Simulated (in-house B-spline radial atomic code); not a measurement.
**Cn⁸³⁺: starting-point dependence of G0W0 and RPA**

Aim: see how far the highest quasi-particle level and the RPA correlation energy of Cn⁸³⁺ depend on the orbitals that they are built on.

The numbers are computed with an in-house B-spline radial atomic code, version 1 (RPA, second order, AC-SOSEX and G0W0 (contour deformation) on a scalar-relativistic mean field, all electrons; no spin-orbit coupling, Breit or QED terms, no two-electron picture change), except any that are marked as measured or tabulated.

## (1) The system

| Item | Value |
| --- | --- |
| element | copernicium (Z = 112) |
| charge | +83 |
| electrons | 29 |
| configuration | [Ar] 3d10 4s1 (taken from the isoelectronic series) |
| next ion, run as well | [Ar] 3d10 |
| Hamiltonian | scalar-relativistic (spin-free one-electron X2C), finite nucleus |
| starts | Hartree-Fock, PBE, exchange-only LDA |

Outer shells as boxes (Hund's rule):

Cn83+
```
[Ar] core
3d [↑↓][↑↓][↑↓][↑↓][↑↓]
4s [↑ ]
```

## (2) The run with the Hartree-Fock start

The run's settings:

```ini
Z = 112
electrons = 29.0
configuration = [Ar] 3d10 4s1
hamiltonian = x2c
method = hf
lmax = 9
rms_radius = 6.071585889341805
spin_polarised = True
box_radius = 1.44
intervals = 58
```

Launch:

```console
> python run_gw.py task.json out
```

One command runs all members of the session, one after another, from task.json.

Results of the run (chosen fields of its result record, rounded):

```text
{
  "status": "converged",
  "energies [hartree]": {
    "mean_field": -39697.43345,
    "exx_total": -39697.43345,
    "exchange": -453.7995775,
    "rpa": -2.8833723,
    "rpa_summed": -2.8458613,
    "direct_second_order": -2.947473,
    "second_order_exchange": 0.90702888,
    "sosex": 0.89636774
  },
  "rpa_by_multipole [hartree]": [-0.81957, -1.02818, -0.423733, -0.27128, -0.139535, -0.0826591, -0.0416762, -0.0235729, -0.0106441, -0.00397921, -0.000897156, -0.00013539],
  "polarisability [bohr^3: independent particles, RPA]": [0.00106644, 0.000987556],
  "gap [hartree]": 37.67483,
  "levels [hartree]": [
    {"name": "4s up", "occ": 1, "e": -301.3083, "sx": -7.268469, "vxc": -7.268469, "sc": -0.1130626, "z": 0.9992199, "qp": -301.4223, "tail": -0.0009512717},
    {"name": "3d down", "occ": 1, "e": -453.2907, "sx": -15.94489, "vxc": -15.94489, "sc": 0.09306429, "z": 0.9987841, "qp": -453.201, "tail": -0.003447413},
    {"name": "3d up", "occ": 1, "e": -453.404, "sx": -16.05614, "vxc": -16.05614, "sc": 0.09805578, "z": 0.9970447, "qp": -453.3093, "tail": -0.003440892},
    {"name": "3p down", "occ": 1, "e": -515.1736, "sx": -18.01392, "vxc": -18.01392, "sc": 0.1958418, "z": 0.9965761, "qp": -514.9806, "tail": -0.002880639},
    {"name": "4s down", "occ": 0, "e": -297.0093, "sx": -2.948647, "vxc": -2.948647, "sc": -0.1449284, "z": 0.9991793, "qp": -297.1551, "tail": -0.0009465357}
  ],
  "ion_energies [hartree]": {
    "mean_field": -39396.13993,
    "exx_total": -39396.13993,
    "exchange": -448.9522733,
    "rpa": -2.7747803,
    "rpa_summed": -2.7381298,
    "direct_second_order": -2.8330698,
    "second_order_exchange": 0.87426582,
    "sosex": 0.86462593
  }
}
```

It took 3.1 s on 1 thread, shared host.

In the record, exx_total is the Hartree-Fock functional on the start's orbitals, rpa_summed the RPA energy up to lmax and rpa the same with the tail beyond it, gap the smallest same-spin excitation energy of the start. For a level, e is the start's value, sx and sc the exchange and correlation self-energies, vxc the start's own term, z the quasi-particle weight, and qp = e + sx − vxc + sc + tail. Deeper levels of weight under 0.85 meet poles of the self-energy and are not shown.

The 4s↑ level moves from -8199.02 to -8202.12 eV (weight 1.00).

The largest part of the RPA energy comes from multipole 1 (36 % of the sum).

## (3) The run with the PBE start

The settings differ from step 2 so:

```diff
@@ -4,3 +4,3 @@
 hamiltonian = x2c
-method = hf
+method = pbe,pbe
 lmax = 9
```

Result record:

```text
{
  "status": "converged",
  "energies [hartree]": {
    "mean_field": -39708.635,
    "exx_total": -39697.36954,
    "exchange": -453.8169501,
    "rpa": -2.9316207,
    "rpa_summed": -2.8939838,
    "direct_second_order": -2.9990503,
    "second_order_exchange": 0.92158939,
    "sosex": 0.91035218
  },
  "rpa_by_multipole [hartree]": [-0.837041, -1.04654, -0.429857, -0.274793, -0.141013, -0.0834128, -0.0419358, -0.0236809, -0.0106834, -0.00399265, -0.000899653, -0.000135745],
  "polarisability [bohr^3: independent particles, RPA]": [0.0011465, 0.00105639],
  "gap [hartree]": 34.426,
  "levels [hartree]": [
    {"name": "4s up", "occ": 1, "e": -299.9807, "sx": -7.319283, "vxc": -5.986082, "sc": -0.1171618, "z": 0.9991339, "qp": -301.432, "tail": -0.0009603685},
    {"name": "3d down", "occ": 1, "e": -448.8294, "sx": -15.94523, "vxc": -11.47324, "sc": 0.1033971, "z": 0.9986582, "qp": -453.2015, "tail": -0.003457994},
    {"name": "3d up", "occ": 1, "e": -448.9371, "sx": -16.05576, "vxc": -11.57812, "sc": 0.1028195, "z": 0.9978185, "qp": -453.3154, "tail": -0.003456128},
    {"name": "3p down", "occ": 1, "e": -509.186, "sx": -17.9967, "vxc": -12.00656, "sc": 0.2247379, "z": 0.9969456, "qp": -514.9543, "tail": -0.002889391},
    {"name": "4s down", "occ": 0, "e": -299.5578, "sx": -3.011466, "vxc": -5.566317, "sc": -0.1522205, "z": 0.9990736, "qp": -297.1562, "tail": -0.0009620221}
  ],
  "ion_energies [hartree]": {
    "mean_field": -39406.7198,
    "exx_total": -39396.07651,
    "exchange": -448.9591873,
    "rpa": -2.8187991,
    "rpa_summed": -2.7820315,
    "direct_second_order": -2.8799205,
    "second_order_exchange": 0.88673726,
    "sosex": 0.87666396
  }
}
```

It took 3.1 s on 1 thread, shared host.

Highest level 4s↑: -8162.89 eV in the start, -8202.38 eV after G0W0, weight 1.00.

## (4) The run with the exchange-only LDA start

The settings differ from step 3 so:

```diff
@@ -4,3 +4,3 @@
 hamiltonian = x2c
-method = pbe,pbe
+method = lda,
 lmax = 9
```

Result record:

```text
{
  "status": "converged",
  "energies [hartree]": {
    "mean_field": -39675.50317,
    "exx_total": -39697.38281,
    "exchange": -453.5190545,
    "rpa": -2.9312219,
    "rpa_summed": -2.8935923,
    "direct_second_order": -2.9987197,
    "second_order_exchange": 0.92122125,
    "sosex": 0.90997515
  },
  "rpa_by_multipole [hartree]": [-0.836792, -1.04646, -0.429856, -0.274776, -0.140998, -0.0833949, -0.0419276, -0.0236764, -0.0106817, -0.00399217, -0.000899405, -0.000135696],
  "polarisability [bohr^3: independent particles, RPA]": [0.00114868, 0.00105826],
  "gap [hartree]": 34.34786,
  "levels [hartree]": [
    {"name": "4s up", "occ": 1, "e": -299.8253, "sx": -7.320761, "vxc": -5.822086, "sc": -0.1170852, "z": 0.9991334, "qp": -301.442, "tail": -0.0009606841},
    {"name": "3d down", "occ": 1, "e": -448.625, "sx": -15.94433, "vxc": -11.24627, "sc": 0.103868, "z": 0.9986541, "qp": -453.2227, "tail": -0.003457062},
    {"name": "3d up", "occ": 1, "e": -448.7356, "sx": -16.05341, "vxc": -11.35334, "sc": 0.1032369, "z": 0.9978116, "qp": -453.3359, "tail": -0.003455198},
    {"name": "3p down", "occ": 1, "e": -508.8837, "sx": -17.99017, "vxc": -11.67585, "sc": 0.2255433, "z": 0.9969329, "qp": -514.9754, "tail": -0.002888065},
    {"name": "4s down", "occ": 0, "e": -299.1732, "sx": -3.018388, "vxc": -5.180594, "sc": -0.1521563, "z": 0.9990772, "qp": -297.1641, "tail": -0.0009636698}
  ],
  "ion_energies [hartree]": {
    "mean_field": -39373.81867,
    "exx_total": -39396.09017,
    "exchange": -448.6658026,
    "rpa": -2.8183281,
    "rpa_summed": -2.7815668,
    "direct_second_order": -2.8795054,
    "second_order_exchange": 0.88630237,
    "sosex": 0.876225
  }
}
```

Run time: 3.1 s. Hardware: 1 thread, shared host.

Highest level 4s↑: -8158.66 eV in the start, -8202.65 eV after G0W0, weight 1.00.

## (5) The members side by side

| start | level | mean field (eV) | G0W0 (eV) | weight | RPA (hartree) | RPA+SOSEX (hartree) | α, direct RPA (bohr³) | time |
| --- | --- | --- | --- | --- | --- | --- | --- | --- |
| Hartree-Fock | 4s↑ | -8199.02 | -8202.12 | 0.999 | -2.88337 | -1.98700 | 0.0009876 | 3.1 s |
| PBE | 4s↑ | -8162.89 | -8202.38 | 0.999 | -2.93162 | -2.02127 | 0.001056 | 3.1 s |
| exchange-only LDA | 4s↑ | -8158.66 | -8202.65 | 0.999 | -2.93122 | -2.02125 | 0.001058 | 3.1 s |

Times are single runs on a shared host.

Energy to remove one electron as a difference of total energies (eV), each species on its own start:

| start | mean field | HF functional | RPA | RPA+SOSEX | second order |
| --- | --- | --- | --- | --- | --- |
| Hartree-Fock | 8198.61 | 8198.61 | 8201.57 | 8200.71 | 8200.84 |
| PBE | 8215.53 | 8198.60 | 8201.67 | 8200.75 | 8200.89 |
| exchange-only LDA | 8209.25 | 8198.59 | 8201.66 | 8200.74 | 8200.88 |

## (6) Outcome

```
                                       quantity                       value
highest level, mean field (range over the runs)     -8199.02 to -8158.66 eV
      highest level, G0W0 (range over the runs)     -8202.65 to -8202.12 eV
                         RPA correlation energy    -2.932 to -2.883 hartree
                                      RPA+SOSEX  -2.0213 to -1.9870 hartree
```

What this shows: Across the starts the mean-field level varies by 40.4 eV and the G0W0 level by 0.54 eV (1.3 % as much). On the semilocal starts the correction is downwards, 39 to 44 eV, since their self-interaction lifts occupied levels. RPA gives the most correlation on PBE and the least on Hartree-Fock (1.6 % apart).
